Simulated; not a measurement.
# Al (Al (111), 1 layers): how the settings move a single-point run

How sensitive is a single-point run of Al (Al (111), 1 layers) to its settings? A reference run comes first, then one run with altered input.

Program: an electronic-structure code. Level of theory: reference: DFT, PBE, PAW with the program's default frozen-core files, scalar-relativistic. These are calculated values, not measurements.

## Step 1: The starting structure

The structure is hexagonal, space group P6/mmm (No. 191). Conventional cell: a = 2.857 Å, b = 2.857 Å, c = 7.000 Å, α = 90.00°, β = 90.00°, γ = 120.00°. Al (site symmetry 6/mmm) has 6 Al at 2.86 Å as nearest neighbours.

As a file:

```
CELL_PARAMETERS angstrom
2.85749 0.00000 0.00000
-1.42874 2.47465 0.00000
0.00000 0.00000 7.00000
ATOMIC_POSITIONS crystal
Al 0.00000 0.00000 0.50000
```

## Step 2: The reference run

Input file input.yaml:

```yaml
crystal:
  lattice:
    - [2.8574853682, 0.0, 0.0]
    - [-1.4287426841, 2.4746549198, 0.0]
    - [0.0, 0.0, 7.0]
  atoms:
    - { symbol: Al, position: [0.0, 0.0, 0.5] }
kpoints:
  mp_grid: { grid: [16, 16, 1] }
scf:
  occupations: { method: fermi_dirac, width: 0.08 }
hamiltonian:
  xc: pbe
  pseudopotentials: { kind: paw }
output:
  forces: true
  stress: true
  eigenvalues: true
efield:
  axis: 3
  amplitude: 0
  dipole_correction: true
```

Started as:

```sh
dft run input.yaml --threads 2 --pin off --max-ram 4096MiB --backend cpu --events-out ev --progress --plain --runs-dir out
```

Excerpt of the output:

```text
[...]
Basis set: ecut = 420 eV, 959 PW (Γ), exchange–correlation on 40×40×96 points (8 copies of the dense FFT grid, shifted against one another)
[...]
k-points: 30 of 256
[...]
SCF iter   1: F=—  HF=-536.671524 eV  |F-HF|=—  |Δ(HF+E_count)|=         —  Δρ=2.69e-3  dr2=1.19e-2  ethr=1.77e-3  p=0.000 e·Å  D=2.88e-15 V/Å  ΔV_dip=-0.00 eV  dr2_dipole=3.58e-12  V_vac-E_F(+/−)=4.14/4.20 eV  ⟨swp⟩=5.9  Hψ=1834  notcnv=0
[...]
preconditioner: auto → LDOS  [insulator: Δε(μ)=0.256 eV  Ē_g=9.040 eV  σ=0.080 eV  W_gap=0.64  n_scr=2 (ndim 8)  ℏωp=9.1 eV  f_vac=0.312  D(μ)=0.54/eV (n_scr^D=2)  ε∞_Penn≈2.0  β→1.0]
SCF iter   2: F=—  HF=-536.679245 eV  |F-HF|=—  |Δ(HF+E_count)|=   7.72e-3  Δρ=7.40e-4  dr2=1.74e-4  ethr=3.97e-4  p=-0.000 e·Å  D=-1.02e-6 V/Å  ΔV_dip=0.00 eV  dr2_dipole=5.54e-12  V_vac-E_F(+/−)=3.93/3.97 eV  ⟨swp⟩=2.6  Hψ=559  notcnv=0
[...]
SCF iter   5: F=-536.679722 eV  HF=-536.679722 eV  |F-HF|=1.83e-8  |Δ(HF+E_count)|=   3.70e-7  Δρ=3.25e-6  dr2=4.92e-9  ethr=1.53e-8  p=0.000 e·Å  D=2.03e-7 V/Å  ΔV_dip=-0.00 eV  dr2_dipole=6.20e-13  V_vac-E_F(+/−)=3.91/3.95 eV  ⟨swp⟩=2.3  Hψ=235  notcnv=0
SCF iter   6: F=-536.679722 eV  HF=-536.679722 eV  |F-HF|=7.67e-11  |Δ(HF+E_count)|=   2.02e-8  Δρ=2.51e-7  dr2=3.33e-11  ethr=1.64e-10  p=-0.000 e·Å  D=-2.02e-7 V/Å  ΔV_dip=0.00 eV  dr2_dipole=5.06e-13  V_vac-E_F(+/−)=3.91/3.95 eV  ⟨swp⟩=1.8  Hψ=561  notcnv=0
[...]
SCF converged after 6 iterations
Free energy (F): -536.679722 eV
[...]
E sigma→0 (E₀):  -536.673605 eV
[...]
Fermi energy:    0.180049 eV
Dipole field:    D = 0.000002 V/Å  (p = 0.000000 e·Å, saw-weighted, corrected)
[...]
  P = ⅓ Tr σ = -2.8303 GPa (-28.303 kbar)
[...]
```

It took 0.47 s on 2 threads of Arm Neoverse V2, shared host; peak memory 0.26 GiB.

## Step 3: Changing settings: mp_grid.shift [0.5, 0.5, 0.0]

input.yaml: that of step 2 with these lines changed.

```diff
@@ -8,3 +8,3 @@
 kpoints:
-  mp_grid: { grid: [16, 16, 1] }
+  mp_grid: { grid: [16, 16, 1], shift: [0.5, 0.5, 0.0] }
 scf:
```

Started as:

```sh
dft run input.yaml --threads 2 --pin off --max-ram 4096MiB --backend cpu --events-out ev --progress --plain --runs-dir out
```

Standard output, shortened:

```text
Warning: crystal.symmetry: narrowed to the stabiliser of the k-point mesh — unitary ops 12 → 4; excluded 8 operations that carry a point of the 16×16×1 mesh (shift [0.5, 0.5, 0]) off the mesh (the run samples exactly the mesh kpoints.mp_grid names, as under crystal.symmetry.detect: false, [...]
Pseudopotentials: kind: paw
Pseudopotential: Al, paw, valence charge 3, recommended cutoff 420 eV (normal)
Functional definition: PBE
[...]
Crystal: 1 atoms, lattice volume = 49.499 Å³
Basis set: ecut = 420 eV, 959 PW (Γ), exchange–correlation on 40×40×96 points (8 copies of the dense FFT grid, shifted against one another)
Bands: 6, of which v1, the nominal top of the filled ones, is band 2 counted from 1 (1 counted from 0)
Symmetry: 4 space group operations
k-points: 72 of 256
[...]
SCF iter   1: F=—  HF=-536.669493 eV  |F-HF|=—  |Δ(HF+E_count)|=         —  Δρ=2.93e-3  dr2=1.46e-2  ethr=1.77e-3  p=0.000 e·Å  D=2.88e-15 V/Å  ΔV_dip=-0.00 eV  dr2_dipole=1.39e-26  V_vac-E_F(+/−)=4.23/4.29 eV  ⟨swp⟩=5.7  Hψ=4361  notcnv=0
[...]
SCF iter   6: F=-536.676558 eV  HF=-536.676558 eV  |F-HF|=5.31e-11  |Δ(HF+E_count)|=   1.81e-8  Δρ=2.35e-7  dr2=2.80e-11  ethr=1.56e-10  p=-0.000 e·Å  D=-2.17e-10 V/Å  ΔV_dip=0.00 eV  dr2_dipole=2.30e-16  V_vac-E_F(+/−)=3.96/4.00 eV  ⟨swp⟩=1.9  Hψ=1328  notcnv=0
WARN: efield: at this solve's end the planar-averaged density reaches 8.44e-3 e/Å³ inside the ramp window [0.8071, 0.1929] (bound 1e-5 e/Å³); the window's nearer edge stands 2.15 Å from this solve's nearest atom along the axis. Its work functions, free energy, forces, stress, dipole, [...]
SCF converged after 6 iterations
Free energy (F): -536.676558 eV
[...]
E sigma→0 (E₀):  -536.669775 eV
Entropy (-TS):   -0.013567 eV (-13.567 meV/atom)
Fermi energy:    0.112282 eV
Dipole field:    D = -0.000000 V/Å  (p = -0.000000 e·Å, saw-weighted, corrected)
Work function:   Φ+ = 3.9633 eV (in doubt: plateau slope 8.3e-1 eV/Å)   Φ− = 4.0007 eV (in doubt: plateau slope 5.6e-1 eV/Å)
Levels:          The Fermi level and band energies are counted from a zero that moves with the ramp; work functions are not
Vacuum region:   at the solve's end the planar-averaged density reaches 8.44e-3 e/Å³ inside the ramp window [0.8071, 0.1929] (bound 1e-5 e/Å³)
[...]
--- Forces (eV/Å), atoms counted from 1 ---
  atom   1  Al    -0.00000000     0.00000000     0.00000002
[...]
--- Stress (GPa, compression-positive) ---
       -4.317011      -0.226556      -0.000000
       -0.226556      -4.578615      -0.000000
       -0.000000      -0.000000       0.851205
  P = ⅓ Tr σ = -2.6815 GPa (-26.815 kbar)
--- Band table (eV; the first three rows and the last of 72) ---
  k-point 0: bands = ["-7.8372", "-1.4028", "2.5637", "9.0309", "9.2528", "12.0827"]
[...]
```

Run time: 0.91 s. Hardware: 2 threads of Arm Neoverse V2, shared host; peak memory 0.28 GiB.

Changing the k-point mesh moves the energy by +3.2 meV/atom. The energy is not variational in the mesh, so the sign tells nothing.

## Step 4: Side by side

```
                             run     ending  energy change  gap (eV)  force (eV/Å)  cycles    time
                       reference  converged              0      0.00          0.00       6  0.47 s
1: mp_grid.shift [0.5, 0.5, 0.0]  converged  +3.2 meV/atom      0.00          0.00       6  0.91 s
```

Residual by cycle in the longest SCF loop of each run; runs are numbered as in the table. The quantity is the density residual dr2, in eV.

```
cycle  reference    run 1
    1     0.0119   0.0146
    2     1.7e-4   2.5e-4
    3     2.3e-5   3.5e-5
    4     4.6e-7   4.9e-7
    5     4.9e-9   4.7e-9
    6    3.3e-11  2.8e-11
```

**Reading.** Changing the k-point mesh moves the energy by +3.2 meV/atom. Sampling errors of the energy have no fixed sign.
